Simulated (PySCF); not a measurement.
# CH3ClF2Ge (SMILES [CH3][Ge]([F])([F])[Cl]): levels of theory compared

Aim: a comparison of 5 runs (HF/3-21G, B3LYP/6-31G*, PBE0/def2-SVP, CAM-B3LYP/6-311G**, TPSS/def2-SVPD) of CH3ClF2Ge. The job is set up through a Python script.

The calculation is run with PySCF 2.14.0.

**1. Starting point**

CH3ClF2Ge has 8 atoms, charge 0, and is taken as a singlet. SMILES: `[CH3][Ge]([F])([F])[Cl]`. The coordinates come from a PBE0-D4/def2-TZVP relaxation.

Bond lengths: C1–Ge2 1.916 Å, Ge2–F3 1.719 Å, Ge2–F4 1.719 Å, Ge2–Cl5 2.120 Å, C1–H6 1.090 Å, C1–H7 1.090 Å, C1–H8 1.089 Å. Some angles: C1–Ge2–F3 111.5°, C1–Ge2–F4 111.5°, C1–Ge2–Cl5 115.1°, F3–Ge2–F4 104.4°, F3–Ge2–Cl5 106.9°, F4–Ge2–Cl5 106.9°, Ge2–C1–H6 108.9°, Ge2–C1–H7 109.3°, Ge2–C1–H8 109.3°, H6–C1–H7 109.8°.

**2. Energy and gradient at HF/3-21G (run 1)**

File run.py:

```python
import pyscf.grad
from pyscf import gto, scf

system = gto.M(
    atom=[
    ('C', (-0.896500, -0.292000, 0.532500)),
    ('Ge', (0.702500, 0.159100, -0.421800)),
    ('F', (2.080800, -0.608700, 0.261100)),
    ('F', (0.652300, -0.415600, -2.041200)),
    ('Cl', (1.136700, 2.231900, -0.517500)),
    ('H', (-1.027600, -1.373600, 0.509500)),
    ('H', (-0.807900, 0.048000, 1.563800)),
    ('H', (-1.748100, 0.194000, 0.057800)),
],
    basis='3-21g',
    spin=0,
    verbose=4,
    max_memory=1860,
)

mf = scf.RHF(system)
mf.conv_tol = 1e-10
mf.kernel()
if not mf.converged:
    mf = mf.newton().run(mf.mo_coeff, mf.mo_occ)

energy = mf.e_tot
print('E = %.10f Eh' % energy)
grad = mf.Gradients().kernel()
mf.analyze()
```

Run with:

```
$ OMP_NUM_THREADS=1 python run.py
```

Standard output:

```text
PySCF version 2.14.0

[... 79 lines left out ...]
Two-electron Energy =                 1595.947773032809664
[... 8 lines left out ...]
MO #5   energy= -46.0929581151064  occ= 2
[... 6 lines left out ...]
MO #12  energy= -7.97659144811289  occ= 2
[... 6 lines left out ...]
MO #19  energy= -1.70452448709939  occ= 2
[... 6 lines left out ...]
MO #26  energy= -1.00880207444439  occ= 2
[... 6 lines left out ...]
MO #33  energy= -0.611231652654745 occ= 2
[... 6 lines left out ...]
MO #40  energy= 0.187696618760724  occ= 0
[... 6 lines left out ...]
MO #47  energy= 0.47691485394269   occ= 0
[... 6 lines left out ...]
MO #54  energy= 0.982039934090076  occ= 0
[... 6 lines left out ...]
MO #61  energy= 2.211312320272     occ= 0
[... 6 lines left out ...]
MO #68  energy= 3.87447010242276   occ= 0
[... 40 lines left out ...]
pop of  2 F 3py           0.00136
pop of  2 F 3pz           0.00102
pop of  3 F 1s            1.99989
pop of  3 F 2s            1.86823
pop of  3 F 3s            0.00312
pop of  3 F 2px           1.93814
pop of  3 F 2py           1.91090
pop of  3 F 2pz           1.74876
pop of  3 F 3px           0.00097
pop of  3 F 3py           0.00120
pop of  3 F 3pz           0.00222
pop of  4 Cl 1s           1.99999
pop of  4 Cl 2s           1.99969
pop of  4 Cl 3s           1.87638
pop of  4 Cl 4s           0.00462
pop of  4 Cl 2px          1.99994
pop of  4 Cl 2py          1.99988
pop of  4 Cl 2pz          1.99994
pop of  4 Cl 3px          1.93279
pop of  4 Cl 3py          1.56426
pop of  4 Cl 3pz          1.94512
pop of  4 Cl 4px          0.00162
pop of  4 Cl 4py          0.00124
pop of  4 Cl 4pz          0.00125
pop of  5 H 1s            0.85353
pop of  5 H 2s            0.00962
pop of  6 H 1s            0.85603
pop of  6 H 2s            0.00951
pop of  7 H 1s            0.85606
pop of  7 H 2s            0.00951
 ** Mulliken atomic charges  **
charge of    0C =     -0.55439
charge of    1Ge =      1.42225
charge of    2F =     -0.47344
charge of    3F =     -0.47344
charge of    4Cl =     -0.32671
charge of    5H =      0.13685
charge of    6H =      0.13446
charge of    7H =      0.13442
Dipole moment(X, Y, Z, Debye): -3.32463, -1.06683,  1.97328
```

Wall time 7.5 s (1 thread of Intel Xeon at 2.70GHz, shared host); peak memory 0.14 GiB.

**3. Energy and gradient at B3LYP/6-31G(d) (Cartesian functions) (run 2)**

File input.xyz:

```xyz
8
CH3ClF2Ge
C     -0.896500    -0.292000     0.532500
Ge     0.702500     0.159100    -0.421800
F      2.080800    -0.608700     0.261100
F      0.652300    -0.415600    -2.041200
Cl     1.136700     2.231900    -0.517500
H     -1.027600    -1.373600     0.509500
H     -0.807900     0.048000     1.563800
H     -1.748100     0.194000     0.057800
```

File run.py:

```python
# [CH3][Ge]([F])([F])[Cl]
from pyscf import gto, dft

system = gto.Mole()
system.atom = 'input.xyz'
system.max_memory = 1860
system.verbose = 3
system.basis = '6-31g*'
system.cart = True
system.charge = 0
system.build()

mf = dft.RKS(system, xc='b3lyp')
mf.conv_tol = 1e-10
mf.grids.level = 5
mf.kernel()
if not mf.converged:
    mf = mf.newton().run(mf.mo_coeff, mf.mo_occ)

e_tot = mf.e_tot
print('E(%s) = %.9f' % ('B3LYP', e_tot))
grad = mf.nuc_grad_method().kernel()
mf.analyze()
```

Run with:

```
$ OMP_NUM_THREADS=1 python run.py
```

Standard output:

```text
converged SCF energy = -2776.6881822548
[... 15 lines left out ...]
MO #6   energy= -44.4078137942257  occ= 2
[... 8 lines left out ...]
MO #15  energy= -4.48802115891693  occ= 2
[... 8 lines left out ...]
MO #24  energy= -1.14133586329799  occ= 2
[... 8 lines left out ...]
MO #33  energy= -0.407875389204315 occ= 2
[... 8 lines left out ...]
MO #42  energy= 0.0585416343444004 occ= 0
[... 8 lines left out ...]
MO #51  energy= 0.430968137110783  occ= 0
[... 8 lines left out ...]
MO #60  energy= 0.687498369679416  occ= 0
[... 8 lines left out ...]
MO #69  energy= 1.02682825978542   occ= 0
[... 8 lines left out ...]
MO #78  energy= 1.6073908435283    occ= 0
[... 8 lines left out ...]
MO #87  energy= 2.01581098641803   occ= 0
[... 8 lines left out ...]
MO #96  energy= 3.38893270970004   occ= 0
[... 8 lines left out ...]
MO #105 energy= 86.7926010941725   occ= 0
[... 9 lines left out ...]
Dipole moment(X, Y, Z, Debye): -2.83695, -0.42518,  1.72440
```

It took 72 s on 1 thread of Intel Xeon at 2.70GHz, shared host; peak memory 1 GiB.

**4. Energy and gradient at PBE0/def2-SVP (run 3)**

File run.py:

```python
# [CH3][Ge]([F])([F])[Cl]
from pyscf import gto, dft

molecule = gto.M(
    atom='''
C   -0.896500  -0.292000   0.532500
Ge   0.702500   0.159100  -0.421800
F    2.080800  -0.608700   0.261100
F    0.652300  -0.415600  -2.041200
Cl   1.136700   2.231900  -0.517500
H   -1.027600  -1.373600   0.509500
H   -0.807900   0.048000   1.563800
H   -1.748100   0.194000   0.057800
''',
    max_memory=1860,
    verbose=4,
    basis='def2-svp',
    charge=0,
)

mf = dft.RKS(molecule, xc='pbe0')
mf.conv_tol = 1e-10
mf.grids.level = 5
mf.kernel()
if not mf.converged:
    mf = mf.newton().run(mf.mo_coeff, mf.mo_occ)

e_final = mf.e_tot
print(f'total energy: {e_final:.8f} hartree')
grad = mf.nuc_grad_method().kernel()
mf.analyze()
```

Run with:

```
$ OMP_NUM_THREADS=1 python run.py
```

Standard output:

```text
PySCF version 2.14.0

[... 94 lines left out ...]
One-electron Energy =                -4886.818157037854689
[... 11 lines left out ...]
MO #7   energy= -24.7605329619523  occ= 2
[... 9 lines left out ...]
MO #17  energy= -4.52073376247558  occ= 2
[... 9 lines left out ...]
MO #27  energy= -0.579386560421448 occ= 2
[... 9 lines left out ...]
MO #37  energy= -0.353444099570081 occ= 2
[... 9 lines left out ...]
MO #47  energy= 0.307837079614615  occ= 0
[... 9 lines left out ...]
MO #57  energy= 0.642625258240502  occ= 0
[... 9 lines left out ...]
MO #67  energy= 0.929187565347651  occ= 0
[... 9 lines left out ...]
MO #77  energy= 1.39503572015343   occ= 0
[... 9 lines left out ...]
MO #87  energy= 2.15538617060606   occ= 0
[... 9 lines left out ...]
MO #97  energy= 2.8937146973026    occ= 0
[... 9 lines left out ...]
MO #107 energy= 3.57672581365515   occ= 0
[... 79 lines left out ...]
pop of  4 Cl 4s           0.00202
pop of  4 Cl 2px          1.99995
pop of  4 Cl 2py          1.99992
pop of  4 Cl 2pz          1.99995
pop of  4 Cl 3px          1.91059
pop of  4 Cl 3py          1.53649
pop of  4 Cl 3pz          1.92078
pop of  4 Cl 4px          0.00055
pop of  4 Cl 4py          0.00115
pop of  4 Cl 4pz          0.00036
pop of  4 Cl 3dxy         0.00263
pop of  4 Cl 3dyz         0.00205
pop of  4 Cl 3dz^2        0.00187
pop of  4 Cl 3dxz         0.00015
pop of  4 Cl 3dx2-y2      0.00499
pop of  5 H 1s            0.84776
pop of  5 H 2s            0.00867
pop of  5 H 2px           0.00014
pop of  5 H 2py           0.00114
pop of  5 H 2pz           0.00005
pop of  6 H 1s            0.84864
pop of  6 H 2s            0.00850
pop of  6 H 2px           0.00012
pop of  6 H 2py           0.00012
pop of  6 H 2pz           0.00111
pop of  7 H 1s            0.84866
pop of  7 H 2s            0.00850
pop of  7 H 2px           0.00089
pop of  7 H 2py           0.00022
pop of  7 H 2pz           0.00023
 ** Mulliken atomic charges  **
charge of    0C =     -0.52658
charge of    1Ge =      1.26498
charge of    2F =     -0.45528
charge of    3F =     -0.45527
charge of    4Cl =     -0.25308
charge of    5H =      0.14223
charge of    6H =      0.14151
charge of    7H =      0.14149
Dipole moment(X, Y, Z, Debye): -2.83541, -0.15153,  1.74653
```

Wall time 73 s (1 thread of Intel Xeon at 2.70GHz, shared host); peak memory 1.1 GiB.

Run 4 isn't shown in full; the table further down has it.

**5. Energy and gradient at TPSS/def2-SVPD (run 5)**

File calc.py:

```python
import pyscf.grad
from pyscf import gto, dft

mol = gto.Mole()
mol.atom = '''
C     -1.694139    -0.551800     1.006279
Ge     1.327533     0.300655    -0.797086
F      3.932142    -1.150276     0.493407
F      1.232668    -0.785370    -3.857309
Cl     2.148052     4.217680    -0.977933
H     -1.941883    -2.595728     0.962815
H     -1.526710     0.090707     2.955154
H     -3.303430     0.366607     0.109226
'''
mol.basis = 'def2-svpd'
mol.unit = 'bohr'
mol.max_memory = 1860
mol.spin = 0
mol.verbose = 3
mol.build()

mf = dft.RKS(mol)
mf.xc = 'tpss'
mf.conv_tol = 1e-10
mf.grids.level = 5
mf.kernel()
if not mf.converged:
    mf = mf.newton().run(mf.mo_coeff, mf.mo_occ)

e_final = mf.e_tot
print(f'total energy: {e_final:.8f} hartree')
grad = mf.Gradients().kernel()
dip = mf.dip_moment()
pop, q = mf.mulliken_pop()
```

Run with:

```
$ OMP_NUM_THREADS=1 python calc.py
```

Standard output:

```text
converged SCF energy = -2776.38684889652
total energy: -2776.38684890 hartree
[... 8 lines left out ...]
Dipole moment(X, Y, Z, Debye): -2.81085, -0.21812,  1.72548
[... 125 lines left out ...]
pop of  4 Cl 3dxz         0.00020
pop of  4 Cl 3dx2-y2      0.00703
pop of  4 Cl 4dxy         0.00774
pop of  4 Cl 4dyz         0.00830
pop of  4 Cl 4dz^2        0.00223
pop of  4 Cl 4dxz         0.00063
pop of  4 Cl 4dx2-y2      0.00642
pop of  5 H 1s            0.75402
pop of  5 H 2s            0.16308
pop of  5 H 2px           0.00557
pop of  5 H 2py           0.01376
pop of  5 H 2pz           0.00503
pop of  5 H 3px           0.01321
pop of  5 H 3py           0.04096
pop of  5 H 3pz           0.01169
pop of  6 H 1s            0.75464
pop of  6 H 2s            0.16514
pop of  6 H 2px           0.00568
pop of  6 H 2py           0.00574
pop of  6 H 2pz           0.01313
pop of  6 H 3px           0.01231
pop of  6 H 3py           0.01706
pop of  6 H 3pz           0.04692
pop of  7 H 1s            0.75470
pop of  7 H 2s            0.16585
pop of  7 H 2px           0.01099
pop of  7 H 2py           0.00668
pop of  7 H 2pz           0.00689
pop of  7 H 3px           0.04663
pop of  7 H 3py           0.01697
pop of  7 H 3pz           0.01287
 ** Mulliken atomic charges  **
charge of    0C =      0.03694
charge of    1Ge =      1.93962
charge of    2F =     -0.71205
charge of    3F =     -0.71232
charge of    4Cl =     -0.50268
charge of    5H =     -0.00732
charge of    6H =     -0.02061
charge of    7H =     -0.02158
```

Wall time 2.4 min (1 thread of Intel Xeon at 2.70GHz, shared host); peak memory 1.9 GiB.

**6. All runs side by side**

| run | level | Cartesian functions | integration grid | energy (Eh) | dipole moment (D) | HOMO energy (eV) | LUMO energy (eV) | wall time |
| --- | --- | --- | --- | --- | --- | --- | --- | --- |
| 1 | HF/3-21G | no | – | -2760.028477 | 4.01 | -13.09 | 3.58 | 7.5 s |
| 2 | B3LYP/6-31G* (Cartesian functions) | yes | 5 | -2776.688182 | 3.35 | -9.18 | -0.59 | 72 s |
| 3 | PBE0/def2-SVP | no | 5 | -2775.691381 | 3.33 | -9.50 | -0.13 | 73 s |
| 4 | CAM-B3LYP/6-311G** | no | 5 | -2777.042149 | 3.55 | -11.09 | 0.45 | 2.8 min |
| 5 | TPSS/def2-SVPD | no | 5 | -2776.386849 | 3.31 | -8.44 | -1.57 | 2.4 min |

**7. What came out**

| quantity | value |
| --- | --- |
| run 5: total energy | -2776.38685 Eh |
| run 5: dipole moment | 3.31 D |
| run 5: HOMO energy | -8.44 eV |
| run 5: LUMO energy | -1.57 eV |
| run 5: HOMO–LUMO gap | 6.88 eV |
| run 5: largest force on an atom | 0.986 eV/Å |

**Reading.** The dipole moment (its size) runs from 3.31 D (TPSS/def2-SVPD) to 4.01 D (HF/3-21G). The two ends differ in method and basis. The HOMO–LUMO gap runs from 6.88 eV (TPSS/def2-SVPD) to 16.68 eV (HF/3-21G). Totals of different functionals can't be ranked against each other. All runs together took 7.8 min, the longest 2.8 min.
